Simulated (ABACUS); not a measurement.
# MoSe (P3m1) in ABACUS: reference runs

How does MoSe come out in PBE? The cell is run as given and disturbed.

Everything below comes from runs of ABACUS 3.10.1. Logs are shortened: lines on timing, memory, paths and dates and some standing lists are left out, and cuts for length are marked.

**1. The structure**

The structure is trigonal, space group P3m1 (No. 156). The conventional cell has a = 3.471 Å, b = 3.471 Å, c = 4.373 Å, α = 90.00°, β = 90.00°, γ = 120.00°. Mo (site symmetry 3m) is surrounded by 3 Se at 2.04 Å. Around Se (site symmetry 3m) lie 3 Mo at 2.04 Å.

The cell was built by a generator and needn't be a form met in nature.

**2. Single point, PBE**

INPUT

```
INPUT_PARAMETERS
suffix              MoSe
calculation         scf
basis_type          pw
pseudo_dir          ./
symmetry            1
dft_functional      pbe
ecutwfc             87
pseudo_rcut         7
nspin               1
nbands              19
ks_solver           dav
smearing_method     fd
smearing_sigma      0.00367493
scf_thr             1e-08
scf_nmax            100
mixing_type         broyden
mixing_beta         0.7
cal_force           1
cal_stress          1
kpar                4
```

STRU

```
ATOMIC_SPECIES
Mo 95.9500 Mo.upf
Se 78.9710 Se.upf

LATTICE_CONSTANT
1.8897261246

LATTICE_VECTORS
3.4706685900 0.0000000000 0.0000000000
-1.7353343000 3.0056871700 0.0000000000
0.0000000000 0.0000000000 4.3727953400

ATOMIC_POSITIONS
Direct

Mo
0.0
1
0.6666666700 0.3333333300 0.0254445500 1 1 1

Se
0.0
1
0.3333333300 0.6666666700 0.1184304700 1 1 1
```

KPT

```
K_POINTS
0
Gamma
9 9 6 0 0 0
```

Potentials or basis: PseudoDojo NC SR 0.4.1 PBE standard, plane waves.

Command:

```console
$ OMP_NUM_THREADS=1 mpirun -np 4 abacus > log
```

running log:

```text
ABACUS v3.10.1

               Atomic-orbital Based Ab-initio Computation at UStc

 ------------------------------------------------------------------------------------

 READING GENERAL INFORMATION
                           global_out_dir = OUT.MoSe/
                           global_in_card = INPUT
                               pseudo_dir = ./
                              orbital_dir =
                                    DSIZE = 4
                                    GSIZE = 1

 READING UNITCELL INFORMATION
                                    ntype = 2
                  lattice constant (Bohr) = 1.88973
              lattice constant (Angstrom) = 1

 READING ATOM TYPE 1
                               atom label = Mo
                      L=0, number of zeta = 1
                      L=1, number of zeta = 1
                      L=2, number of zeta = 1
             number of atom for this type = 1

 READING ATOM TYPE 2
                               atom label = Se
                      L=0, number of zeta = 1
                      L=1, number of zeta = 1
                      L=2, number of zeta = 1
             number of atom for this type = 1

                        TOTAL ATOM NUMBER = 2
DIRECT COORDINATES
    atom                   x                   y                   z     mag                  vx                  vy                  vz
taud_Mo1            0.6666666700        0.3333333300        0.0254445500  0.0000        0.0000000000        0.0000000000        0.0000000000
taud_Se1            0.3333333300        0.6666666700        0.1184304700  0.0000        0.0000000000        0.0000000000        0.0000000000

                          Volume (Bohr^3) = 307.831
                             Volume (A^3) = 45.6158

 Lattice vectors: (Cartesian coordinate: in unit of a_0)
             +3.47067                  +0                  +0
             -1.73533            +3.00569                  +0
                   +0                  +0             +4.3728
 Reciprocal vectors: (Cartesian coordinate: in unit of 2 pi/a_0)
            +0.288129           +0.166351                  -0
                   -0           +0.332703                  -0
                   +0                  -0           +0.228687
 The esolver type has been set to : ksdft_pw

                PAO radial cut off (Bohr) = 7

 Read in pseudopotential file is Mo.upf
                     pseudopotential type = NC
          exchange-correlation functional = PBE
                 nonlocal core correction = 1
                        valence electrons = 14
                                     lmax = 2
                           number of zeta = 4
                     number of projectors = 6
                           L of projector = 0
[... 5 lines left out ...]
                PAO radial cut off (Bohr) = 7

 Read in pseudopotential file is Se.upf
                     pseudopotential type = NC
          exchange-correlation functional = PBE
                 nonlocal core correction = 1
                        valence electrons = 16
                                     lmax = 2
                           number of zeta = 3
                     number of projectors = 6
                           L of projector = 0
                           L of projector = 0
                           L of projector = 1
                           L of projector = 1
                           L of projector = 2
                           L of projector = 2
     initial pseudo atomic orbital number = 19

 SETUP THE ELECTRONS NUMBER
            electron number of element Mo = 14
      total electron number of element Mo = 14
            electron number of element Se = 16
      total electron number of element Se = 16
            AUTOSET number of electrons:  = 30
                           occupied bands = 15
                                   NBANDS = 19
                                   NLOCAL = 18

%%%%%%%%%%%%%%%%%%%%%%%%%%%%%%%%%%%%%%%%%%%%%%%%%%%%%%%%%%%%%%%%%%%%%%%%%%%%%%%%%%%%%%%%%%%%%%%%%%%%%%%%%%
 Warning: the number of valence electrons in pseudopotential > 6 for Mo: [Kr] 4d5 5s1
 Warning: the number of valence electrons in pseudopotential > 6 for Se: [Ar] 3d10 4s2 4p4
 Pseudopotentials with additional electrons can yield (more) accurate outcomes, but may be less efficient.
 If you're confident that your chosen pseudopotential is appropriate, you can safely ignore this warning.
%%%%%%%%%%%%%%%%%%%%%%%%%%%%%%%%%%%%%%%%%%%%%%%%%%%%%%%%%%%%%%%%%%%%%%%%%%%%%%%%%%%%%%%%%%%%%%%%%%%%%%%%%%

 SETUP THE PLANE WAVE BASIS
 energy cutoff for charge/potential (unit:Ry) = 348
            fft grid for charge/potential = [ 40, 40, 50 ]
                        fft grid division = [ 1, 1, 1 ]
        big fft grid for charge/potential = [ 40, 40, 50 ]
                                     nbxx = 80000
                                     nrxx = 80000

 SETUP PLANE WAVES FOR CHARGE/POTENTIAL
                    number of plane waves = 33739
                         number of sticks = 1039

 PARALLEL PW FOR CHARGE/POTENTIAL
     PROC   COLUMNS(POT)             PW
[... 64 lines left out ...]
                       right hand lattice = 1
(for reciprocal lattice: )
                             BRAVAIS TYPE = 4
                     BRAVAIS LATTICE NAME = 04. Hexagonal cell
                                    ibrav = 4
                       right hand lattice = 1
(for k-lattice: )
                             BRAVAIS TYPE = 4
                     BRAVAIS LATTICE NAME = 04. Hexagonal cell
                                    ibrav = 4
                       right hand lattice = 1
                        ROTATION MATRICES = 24
                               nkstot_ibz = 62
K-POINTS REDUCTION ACCORDING TO SYMMETRY
     IBZ    DIRECT_X    DIRECT_Y    DIRECT_Z  WEIGHT  ibz2bz
       1  0.00000000  0.00000000  0.00000000  0.0021       0
       2 -0.11111111  0.11111111  0.00000000  0.0123       1
       3 -0.22222222  0.22222222  0.00000000  0.0123       2
       4 -0.33333333  0.33333333  0.00000000  0.0123       3
       5 -0.44444444  0.44444444  0.00000000  0.0123       4
       6 -0.11111111  0.22222222  0.00000000  0.0123      10
[... 22 lines left out ...]
      29  0.44444444  0.33333333  0.16666667  0.0247     102
      30  0.33333333  0.44444444  0.16666667  0.0247     103
[... 32 further k points ...]

                               nkstot now = 62
[... K-POINTS DIRECT COORDINATES: 62 rows ...]

           k-point number in this process = 16
       minimum distributed K point number = 15
[... stars of the k points ...]

[... K-POINTS CARTESIAN COORDINATES: 16 rows ...]

[... K-POINTS DIRECT COORDINATES: 16 rows ...]

 SETUP PLANE WAVES FOR WAVE FUNCTIONS
     energy cutoff for wavefunc (unit:Ry) = 87
              fft grid for wave functions = [ 40, 40, 50 ]
                    number of plane waves = 5511
                         number of sticks = 313

 PARALLEL PW FOR WAVE FUNCTIONS
     PROC   COLUMNS(POT)             PW
        1            313           5511
 --------------- sum -------------------
        1            313           5511

 SETUP NONLOCAL PSEUDOPOTENTIALS IN PLANE WAVE BASIS
 Mo non-local projectors:
 projector 1 L=0
 projector 2 L=0
 projector 3 L=1
 projector 4 L=1
 projector 5 L=2
 projector 6 L=2
 Se non-local projectors:
 projector 1 L=0
 projector 2 L=0
 projector 3 L=1
 projector 4 L=1
 projector 5 L=2
 projector 6 L=2
      TOTAL NUMBER OF NONLOCAL PROJECTORS = 36

 Init Non-Local PseudoPotential table :
 Init Non-Local-Pseudopotential done.

                                     npwx = 4237

 Make real space PAO into reciprocal space.
       max mesh points in Pseudopotential = 701
     dq(describe PAO in reciprocal space) = 0.01
                                    max q = 1124

 number of pseudo atomic orbitals for Mo is 4
WARNING: norm of atomic wavefunction # 3 of atomic type Mo is 0.999021, renormalized
WARNING: norm of atomic wavefunction # 4 of atomic type Mo is 0.988409, renormalized

 number of pseudo atomic orbitals for Se is 3
WARNING: norm of atomic wavefunction # 2 of atomic type Se is 0.999994, renormalized
WARNING: norm of atomic wavefunction # 3 of atomic type Se is 0.99943, renormalized

 -------------------------------------------
 SELF-CONSISTENT
 -------------------------------------------
                                 init_chg = atomic

 PW ALGORITHM --------------- ION=   1  ELEC=   1--------------------------------
 Notice: Threshold on eigenvalues was too large.
 hsover_error=0.3 > DRHO=0.113254
 Origin diag ethr = 0.01
 New diag ethr = 0.000377515

 Density error is 0.110836305581
                          Error Threshold = 0.000377514514866
----------------------------------------------------------
     Energy           Rydberg                 eV
----------------------------------------------------------
 E_KohnSham     -382.5204784308      -5204.4581083455
 E_Harris       -379.2809321767      -5160.3818203553
 E_Fermi        0.8293111391         11.2833569066
----------------------------------------------------------
[... 75 lines left out ...]
 Density error is 4.57360454695e-09
                          Error Threshold = 1.54791189608e-10
----------------------------------------------------------
     Energy           Rydberg                 eV
----------------------------------------------------------
 E_KohnSham     -382.5480196372      -5204.8328256825
 E_KS(sigma->0) -382.5466665706      -5204.8144162664
 E_Harris       -382.5479429554      -5204.8317823726
 E_band         -39.4146996104       -536.2644996596
 E_one_elec     -258.8351366880      -3521.6327015661
 E_Hartree      137.8512830114       1875.5629255652
 E_xc           -69.7070497836       -948.4130678272
 E_Ewald        -191.8544100437      -2610.3131630223
 E_entropy(-TS) -0.0027061333        -0.0368188321
 E_descf        0.0000000000         0.0000000000
 E_exx          0.0000000000         0.0000000000
 E_Fermi        0.8404766014         11.4352708141
----------------------------------------------------------

 charge density convergence is achieved
 final etot is -5204.8328257 eV
 EFERMI = 11.435270814 eV

 STATE ENERGY(eV) AND OCCUPATIONS    NSPIN == 1
 1/16 kpoint (Cartesian) = 0.0000 0.0000 0.0000 (4213 pws)
       1       -48.6828     0.00411523
       2       -37.6344     0.00411523
       3       -37.6344     0.00411523
       4       -37.4928     0.00411523
       5       -37.4846     0.00411523
       6       -37.4846     0.00411523
[... 104 lines left out ...]
       6       -37.4841      0.0246914
[... 11 lines left out ...]
      18        17.0355    5.62101e-51
      19        17.6630    1.99179e-56

[... levels at 10 further k points ...]

------------------------------------------------------------------------------------------
 TOTAL-FORCE (eV/Angstrom)
------------------------------------------------------------------------------------------
                       Mo1         0.0000000000         0.0000000000        -6.1778485047
                       Se1         0.0000000000         0.0000000000         6.1778485047
------------------------------------------------------------------------------------------

----------------------------------------------------------------
 TOTAL-STRESS (KBAR)
----------------------------------------------------------------
      1038.0095933866         0.0000017267         0.0000000000
         0.0000017267      1038.0095913536         0.0000000000
         0.0000000000        -0.0000000000        19.0473852735
----------------------------------------------------------------
 TOTAL-PRESSURE: 698.355523 KBAR

 --------------------------------------------
 !FINAL_ETOT_IS -5204.8328256824515847 eV
 --------------------------------------------
```

It took 20 s on 4 MPI ranks of Intel Xeon Platinum 8488C (Sapphire Rapids), shared host; peak memory 0.44 GiB.

Results:

```yaml
Free_energy: -5204.8328 eV
Pressure: 69.8 GPa
Largest_force: 6.178 eV/Å
Band_gap_on_the_k_mesh: none (metal or under the smearing width)
```

Forces on the atoms (eV/Å):
```
Mo   0.000  0.000 -6.178
Se   0.000  0.000  6.178
```

Stress tensor (GPa, compression positive):
```
103.80   0.00   0.00
  0.00 103.80   0.00
  0.00   0.00   1.90
```

Levels at points of the mesh, in eV from the Fermi level:
```
           k point  band 11  band 12  band 13  band 14  band 15  band 16  band 17  band 18
(0.00, 0.00, 0.00)    -6.35    -6.35    -4.56    -0.74     0.13     0.13     4.56     7.19
(0.00, 0.00, 0.50)    -6.34    -6.34    -5.29     0.01     0.01     0.60     5.19     6.02
```

Caveat: the pressure on the cell as given is tens of GPa; this functional lacks dispersion, which binds the layers, so the pressure and a relaxed spacing across them are unreliable; forces of over 1 eV/Å show positions far from the minimum, so gaps and moduli don't describe the material at rest.

(Part 1 of 2 ends here.)
